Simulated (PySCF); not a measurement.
# C₄H₆F₂N₂Si: runs on many settings

Which settings matter for C₄H₆F₂N₂Si (`FC(F)c1cn([SiH3])cn1`), and how do bad ones show?

Programs: PySCF 2.14.0, with density-fitted response routines of our own. Each step states its level of theory. These are calculated values for one molecule in the gas phase, unless marked as measured. Atoms are numbered from 0 throughout.

### 1 Starting geometry

15 atoms, charge 0, multiplicity 1; geometry from: GFN2-xTB.

Bonds of the start (Å): F0–C1 1.36, C1–F2 1.36, C1–C3 1.49, C3–C4 1.37, C4–N5 1.37, N5–Si6 1.76, N5–C7 1.36, C7–N8 1.30, N8–C3 1.37, C1–H9 1.10, C4–H10 1.07, Si6–H11 1.46, Si6–H12 1.46, Si6–H13 1.46, C7–H14 1.07.

### 2 Nuclear shieldings: PBE/pcSseg-0

Job settings and geometry (Å):

```
{"job": {"kind": "nmr", "xc": "PBE", "basis": "pcSseg-0", "pop": true, "scf": {"conv": 1e-06}, "grid": 4}, "charge": 0, "multiplicity": 1}
F      2.955076     1.358896    -0.735461
C      2.670657     0.127109    -0.229848
F      3.013584    -0.749463    -1.213618
C      1.235180     0.003366     0.137405
C      0.122282     0.148646    -0.640783
N     -0.959244    -0.065247     0.168005
Si    -2.653311    -0.003869    -0.306286
C     -0.434523    -0.329451     1.397685
N      0.860339    -0.297531     1.417829
H      3.326695    -0.050246     0.633981
H      0.017509     0.381400    -1.679835
H     -3.372110    -0.313007     0.924625
H     -2.833318    -1.012109    -1.347450
H     -2.903195     1.349234    -0.796124
H     -1.050035    -0.539738     2.247962
```

With the program's defaults for keys left out, this is: GIAO PBE/pcSseg-0 NMR shielding, non-relativistic, gas phase.

Started as:

```console
> OMP_NUM_THREADS=1 python probes_run.py task.json out
```

One launch serves the whole session: the jobs run in the order shown.

What it wrote:

```text
final grid: 351024 points
cycle   1  E = -752.5713413917  dE =  1.353e+00  |g| = 6.943e-01  |ddm| = 4.408e+00
cycle   2  E = -752.3334573612  dE =  2.379e-01  |g| = 1.339e+00  |ddm| = 2.516e+00
cycle   3  E = -752.6601806048  dE = -3.267e-01  |g| = 1.963e-01  |ddm| = 1.663e+00
cycle   4  E = -752.6669843896  dE = -6.804e-03  |g| = 8.286e-02  |ddm| = 2.788e-01
cycle   5  E = -752.6683981505  dE = -1.414e-03  |g| = 2.856e-02  |ddm| = 1.328e-01
cycle   6  E = -752.6686069517  dE = -2.088e-04  |g| = 7.709e-03  |ddm| = 4.261e-02
cycle   7  E = -752.6686201260  dE = -1.317e-05  |g| = 1.872e-03  |ddm| = 9.017e-03
cycle   8  E = -752.6686209579  dE = -8.320e-07  |g| = 6.998e-04  |ddm| = 3.204e-03
converged SCF energy = -752.6686209579

GIAO shielding tensors (ppm)
atom      isotropic    diamagn.    paramagn.     s11        s22        s33       span
  0 F      286.387     472.230    -185.843    201.633    277.135    380.394    178.761
  1 C       56.195     236.447    -180.252     33.137     64.032     71.415     38.278
  2 F      286.359     472.241    -185.882    201.639    277.062    380.377    178.739
  3 C       37.831     271.267    -233.436    -23.010     26.881    109.621    132.630
  4 C       63.362     255.104    -191.741     -9.768     58.497    141.358    151.127
  5 N      102.084     340.513    -238.430     -9.203    108.192    207.262    216.465
  6 Si     415.524     879.554    -464.030    369.914    377.760    498.899    128.986
  7 C       46.013     254.406    -208.394    -21.498     60.826     98.710    120.208
  8 N      -48.045     334.351    -382.397   -281.125    -86.482    223.471    504.596
  9 H       25.265      25.673      -0.408     22.807     24.105     28.884      6.077
 10 H       26.072      31.650      -5.577     23.138     25.929     29.151      6.013
 11 H       27.801      29.500      -1.700     23.332     27.342     32.728      9.396
 12 H       27.658      28.961      -1.303     23.223     26.408     33.343     10.120
 13 H       27.659      28.956      -1.296     23.233     26.391     33.354     10.121
 14 H       26.344      31.494      -5.150     22.713     26.687     29.633      6.921
```

Run time: 65 s. Hardware: 1 thread, shared host.

The references, computed at this level on geometries of the same kind, shield at (ppm): 1H TMS 33.13, 13C TMS 191.1, 29Si TMS 323.1, 19F CFCl3 132.9, 15N NH3 266.7. Their shielding less the atom's gives the shift. The references are single molecules in the gas phase, so shifts against H2O, NH3, PH3, H3PO4 or CFCl3 are not on the usual liquid scales and can be off by tens of ppm. Atoms listed in one row are averaged.

```csv
atoms,environment,σ (ppm),δ (ppm)
C3,substituted aromatic carbon next to a ring nitrogen,37.8,153.3
C7,aromatic CH between two ring heteroatoms,46.0,145.1
C1,"sp3 CH bonded to 2 F, on an aromatic ring",56.2,134.9
C4,aromatic CH next to a ring nitrogen,63.4,127.7
H9,"hydrogen on an sp3 CH bonded to 2 F, on an aromatic ring",25.27,7.86
H10,hydrogen on an aromatic CH next to a ring nitrogen,26.07,7.06
H14,hydrogen on an aromatic CH between two ring heteroatoms,26.34,6.78
"H11, H12, H13",hydrogen on a silicon bonded to N,27.71,5.42
"F0, F2",fluorine of a CF2 group,286.4,-153.5
N8,pyridine-type nitrogen of an azole,-48.0,314.7
N5,pyrrole-type ring nitrogen,102.1,164.6
Si6,"silicon bonded to N, 3 H",415.5,-92.4
```

Charges from the same density, by scheme (e):

| atoms | Mulliken | IAO | Hirshfeld | ESP fit |
| --- | --- | --- | --- | --- |
| F0, F2 | -0.32 | -0.26 | -0.11 | -0.29 |
| C1 | 0.51 | 0.36 | 0.14 | 0.53 |
| C3 | -0.06 | -0.01 | -0.02 | 0.29 |
| C4 | 0.15 | -0.12 | -0.04 | -0.28 |
| N5 | -0.97 | -0.30 | -0.07 | -0.29 |
| Si6 | 0.66 | 0.57 | 0.38 | 0.51 |
| C7 | 0.35 | 0.02 | 0.03 | 0.44 |
| N8 | -0.57 | -0.29 | -0.19 | -0.70 |

Mayer bond orders: F0–C1 0.91, C1–F2 0.91, C1–C3 0.96, C3–C4 1.57, C4–N5 1.03, N5–Si6 0.58, N5–C7 1.02, C7–N8 1.49, N8–C3 1.19.

Ring of atoms C3, C4, N5, C7, N8: NICS(0) -11.4, NICS(1) -11.6, NICS(1)zz -27.8 ppm (means of both faces).

### 3 J couplings: B97-D/pcSseg-1

Same as in step 2 but for these lines:

```diff
@@ -1,2 +1,2 @@
-{"job": {"kind": "nmr", "xc": "PBE", "basis": "pcSseg-0", "pop": true, "scf": {"conv": 1e-06}, "grid": 4}, "charge": 0, "multiplicity": 1}
+{"job": {"kind": "j", "xc": "B97-D", "basis": "pcSseg-1", "scf": {"conv": 1e-07}}, "charge": 0, "multiplicity": 1}
 F      2.955076     1.358896    -0.735461
```

Method: B97-D/pcSseg-1 indirect spin-spin coupling, non-relativistic, gas phase.

What it wrote:

```text
final grid: 134184 points
cycle   1  E = -754.2458632161  dE =  1.352e+00  |g| = 8.163e-01  |ddm| = 3.728e+00
cycle   2  E = -753.9676516894  dE =  2.782e-01  |g| = 1.497e+00  |ddm| = 2.057e+00
cycle   3  E = -754.3557387973  dE = -3.881e-01  |g| = 1.974e-01  |ddm| = 1.448e+00
cycle   4  E = -754.3614850666  dE = -5.746e-03  |g| = 1.150e-01  |ddm| = 2.432e-01
cycle   5  E = -754.3642214866  dE = -2.736e-03  |g| = 3.138e-02  |ddm| = 1.240e-01
cycle   6  E = -754.3644485971  dE = -2.271e-04  |g| = 1.038e-02  |ddm| = 3.819e-02
cycle   7  E = -754.3644719590  dE = -2.336e-05  |g| = 2.978e-03  |ddm| = 9.884e-03
cycle   8  E = -754.3644740569  dE = -2.098e-06  |g| = 5.948e-04  |ddm| = 2.947e-03
cycle   9  E = -754.3644741142  dE = -5.729e-08  |g| = 2.898e-04  |ddm| = 8.327e-04
converged SCF energy = -754.3644741142

Indirect spin-spin couplings (Hz)
  i      j    bonds     total        FC       PSO       DSO        SD
  0 F    1 C    1   -245.957  -246.498   -12.663     1.099    12.106
  0 F    2 F    2    348.869   139.184   119.314    -0.415    90.786
  0 F    3 C    2     26.464    26.436    -1.594     0.193     1.429
  0 F    4 C    3      2.300     4.516    -1.331     0.079    -0.964
  0 F    5 N    4      0.605     0.218     0.236     0.063     0.088
  0 F    7 C    4      2.142     1.995     0.535    -0.245    -0.144
  0 F    8 N    3     -3.573    -3.513    -0.591     0.065     0.466
  0 F    9 H    2     45.177    48.526     0.625    -0.797    -3.176
  0 F   10 H    4     -2.661    -2.143    -0.625     0.300    -0.193
  0 F   11 H    6     -0.207    -0.055     0.485    -0.662     0.025
  0 F   12 H    6      0.190     0.354     0.345    -0.483    -0.026
  0 F   14 H    5      0.466     0.455     1.138    -1.098    -0.028
  1 C    2 F    1   -245.964  -246.516   -12.663     1.099    12.116
  1 C    6 Si   4      0.251     0.254    -0.019     0.033    -0.017
  1 C    9 H    1    192.869   192.173    -0.835     1.531         -
  1 C   10 H    3      0.463     0.444    -0.022     0.041         -
  1 C   11 H    5      0.241     0.293     0.126    -0.178         -
  2 F    3 C    2     26.540    26.515    -1.594     0.194     1.425
  2 F    4 C    3      2.306     4.522    -1.331     0.079    -0.964
  2 F    5 N    4      0.606     0.218     0.236     0.063     0.088
  2 F    7 C    4      2.141     1.994     0.536    -0.245    -0.144
  2 F    8 N    3     -3.577    -3.515    -0.593     0.065     0.467
  2 F    9 H    2     45.159    48.498     0.633    -0.799    -3.173
  2 F   10 H    4     -2.664    -2.147    -0.626     0.301    -0.192
  2 F   11 H    6     -0.208    -0.056     0.483    -0.660     0.024
  2 F   13 H    6      0.195     0.359     0.348    -0.487    -0.025
  2 F   14 H    5      0.469     0.457     1.138    -1.098    -0.029
  3 C    6 Si   3     -5.079    -4.669    -0.310     0.050    -0.149
  3 C    9 H    2      2.581     2.739    -0.326     0.169         -
  3 C   10 H    2      2.954     4.041    -0.857    -0.230         -
  3 C   11 H    4      0.371     0.502     0.132    -0.263         -
  3 C   14 H    3      9.647     9.897     0.323    -0.573         -
  4 C    6 Si   2     -4.512    -4.581     0.044     0.016     0.010
  4 C    9 H    3      3.368     3.285     0.475    -0.392         -
  4 C   10 H    1    168.645   167.110     0.324     1.211         -
  4 C   11 H    3      3.842     4.058     0.200    -0.416         -
  4 C   12 H    3      0.408     0.463    -0.081     0.026         -
  4 C   13 H    3      0.391     0.447    -0.078     0.023         -
  4 C   14 H    3      2.333     2.628     0.319    -0.614         -
  5 N    6 Si   1     22.766    23.502    -1.457     0.056     0.665
  5 N   10 H    2     -4.038    -4.465     0.367     0.060         -
  5 N   11 H    2     -0.678    -0.754     0.077    -0.001         -
  5 N   12 H    2     -0.909    -0.965     0.041     0.015         -
  5 N   13 H    2     -0.916    -0.972     0.041     0.015         -
  5 N   14 H    2     -7.794    -8.270     0.401     0.076         -
  6 Si   7 C    2     -4.608    -4.662     0.090     0.018    -0.054
  6 Si   8 N    3     -0.224    -0.324     0.052    -0.028     0.075
  6 Si   9 H    5     -0.339    -0.343    -0.156     0.181    -0.022
  6 Si  10 H    3     -1.195    -1.263     0.039    -0.008     0.036
  6 Si  11 H    1   -243.813  -243.798     0.921    -0.224    -0.712
  6 Si  12 H    1   -248.516  -248.503     0.944    -0.216    -0.741
  6 Si  13 H    1   -248.668  -248.655     0.944    -0.216    -0.740
  6 Si  14 H    3     -0.746    -0.789    -0.003     0.025     0.021
  7 C    9 H    4     -0.268    -0.299     0.294    -0.263         -
  7 C   10 H    3      6.510     6.686     0.415    -0.592         -
  7 C   11 H    3      2.350     2.354    -0.200     0.197         -
  7 C   12 H    3      1.652     1.795     0.133    -0.275         -
  7 C   13 H    3      1.610     1.751     0.130    -0.272         -
  7 C   14 H    1    185.773   184.366     0.186     1.221         -
  8 N    9 H    3     -0.507    -0.605     0.232    -0.133         -
  8 N   10 H    3     -0.231    -0.496     0.024     0.240         -
  8 N   14 H    2     -8.516    -9.284     0.600     0.168         -
  9 H   10 H    4     -0.490    -0.258     1.546    -1.778         -
  9 H   12 H    6     -0.179    -0.016     0.613    -0.776         -
  9 H   13 H    6     -0.179    -0.016     0.612    -0.775         -
 10 H   11 H    4     -0.453     0.314     0.939    -1.706         -
 10 H   12 H    4      0.462     0.327    -0.444     0.579         -
 10 H   13 H    4      0.446     0.319    -0.430     0.557         -
 10 H   14 H    4      0.620     0.989     1.969    -2.338         -
 11 H   12 H    2      0.524     1.967     0.914    -2.357         -
 11 H   13 H    2      0.622     2.066     0.915    -2.360         -
 11 H   14 H    4      1.127     0.593    -1.096     1.631         -
 12 H   13 H    2      5.940     7.316     0.918    -2.294         -
 12 H   14 H    4     -0.729    -0.224     0.607    -1.111         -
 13 H   14 H    4     -0.728    -0.229     0.598    -1.097         -
```

It took 83 s on 1 thread, shared host.

This basis has no tight s functions, so the Fermi-contact terms are rough.

A choice of the couplings up to four bonds, sorted by the number of bonds, with means over like pairs; isotopes 13C, 19F, 1H, 15N, 29Si:

```csv
pair,bonds,J (Hz),Fermi contact (Hz),dihedral (°)
Si6–H11,1,-247.0,-247.0,–
F0–C1,1,-246.0,-246.5,–
C1–H9,1,192.9,192.2,–
C7–H14,1,185.8,184.4,–
C4–H10,1,168.6,167.1,–
N5–Si6,1,22.8,23.5,–
F0–F2,2,348.9,139.2,–
F0–H9,2,45.2,48.5,–
F0–C3,2,26.5,26.5,–
N8–H14,2,-8.5,-9.3,–
N5–H14,2,-7.8,-8.3,–
Si6–C7,2,-4.6,-4.7,–
C4–Si6,2,-4.5,-4.6,–
N5–H10,2,-4.0,-4.5,–
C3–H10,2,3.0,4.0,–
C3–H14,3,9.6,9.9,180
C7–H10,3,6.5,6.7,180
C3–Si6,3,-5.1,-4.7,180
F0–N8,3,-3.6,-3.5,-121
C4–H9,3,3.4,3.3,180
C4–H14,3,2.3,2.6,-180
F0–C4,3,2.3,4.5,59
C7–H11,3,1.9,2.0,–
C4–H11,3,1.5,1.7,–
F0–H10,4,-2.7,-2.1,–
F0–C7,4,2.1,2.0,–
```

The spin-dipole term was solved for some atoms only; pairs without it lack that part.

The response was solved for the nuclei of F, H, Si alone, so couplings that need other nuclei can be missing.

Quadrupole couplings from the field gradients of the same density:

| atom | isotope | eQq/h (MHz) | η |
| --- | --- | --- | --- |
| N8 | 14N | -4.370 | 0.07 |
| N5 | 14N | -1.720 | 0.87 |

Joined with the shifts from before (PBE/pcSseg-0, unscaled), the couplings predict the line list below for 600 MHz.

1H NMR δ 7.86 (t, J = 45.2 Hz, 1H), 7.06 (t, J = 2.7 Hz, 1H), 6.78 (s, 1H), 5.42 (s, 3H).

[end of part 1 of 2]
